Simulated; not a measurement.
Consider vertical energies of changing the electron count of CH5OSSbSi, SMILES C[Si]1(S)[O][SbH]1 (the Python package of the program (0.2.0)).

`ip_ch5ossbsi.py`
```python
# -*- coding: utf-8 -*-
import dft as az
from ase import Atoms

BASIS_SET = "def2-SVPD"
XC = "cam_b3lyp"


def single_point(molecule, charge=0, unpaired=0):
    calc = molecule.calculation().basis(gaussian=BASIS_SET).functional(XC)
    if charge:
        calc = calc.charge(charge)
    if unpaired:
        calc = calc.spin("collinear", total=unpaired)
    return calc.run(threads=1).report["free_energy_ev"]


def main():
    atoms = Atoms(["C", "Si", "S", "O", "Sb", "H", "H", "H", "H", "H"], positions=[
        [1.4651, 0.3532, -1.0459],
        [-0.0134, -0.1533, 0.0122],
        [-0.8049, -2.1421, -0.2347],
        [-1.2087, 1.0089, -0.0321],
        [-0.768, 1.2189, 1.9221],
        [1.122, 0.3505, -2.1266],
        [1.7111, 1.4477, -0.8047],
        [2.3284, -0.2438, -0.881],
        [-1.8095, -1.9, 0.7396],
        [-1.9392, 0.0088, 2.4539],
    ])
    system = az.Crystal.molecule_from_ase(atoms)

    parent = single_point(system, 0, 0)
    cation = single_point(system, 1, 1)
    print(f"E(N)   = {parent:.5f} eV")
    print(f"E(N-1) = {cation:.5f} eV  (1 unpaired)")
    print(f"vertical ionisation energy {cation - parent:.3f} eV")
    anion = single_point(system, -1, 1)
    print(f"E(N+1) = {anion:.5f} eV  (1 unpaired)")
    print(f"vertical electron affinity {parent - anion:.3f} eV" + ("" if anion < parent else " (unbound in this basis)"))
    print(f"fundamental gap IP - EA = {cation + anion - 2 * parent:.3f} eV")


if __name__ == "__main__":
    main()
```

What does it cost to change the electron count at this fixed geometry?

At this unrelaxed geometry removing an electron costs 8.26 eV and adding one releases 0.17 eV.

The output:

```console
$ python ip_ch5ossbsi.py
E(N)   = -28408.09126 eV
E(N-1) = -28399.82948 eV  (1 unpaired)
vertical ionisation energy 8.262 eV
E(N+1) = -28408.25643 eV  (1 unpaired)
vertical electron affinity 0.165 eV
fundamental gap IP - EA = 8.097 eV
```

Notes:
- Total energies depend on the basis set; only differences at equal settings carry meaning.
- The geometry is a force-field or estimated start, not a minimum of this method, and the basis set is short of its limit. All parts are taken at fixed geometry, without zero-point energy. At an unrelaxed start these energies can be a whole eV from those at the minimum, and a small affinity can change sign.
- def2 sets replace the cores of elements past krypton by effective core potentials.
- Run time: 74 s on 1 thread of Arm Neoverse V2 (shared host), peak memory 0.95 GiB.
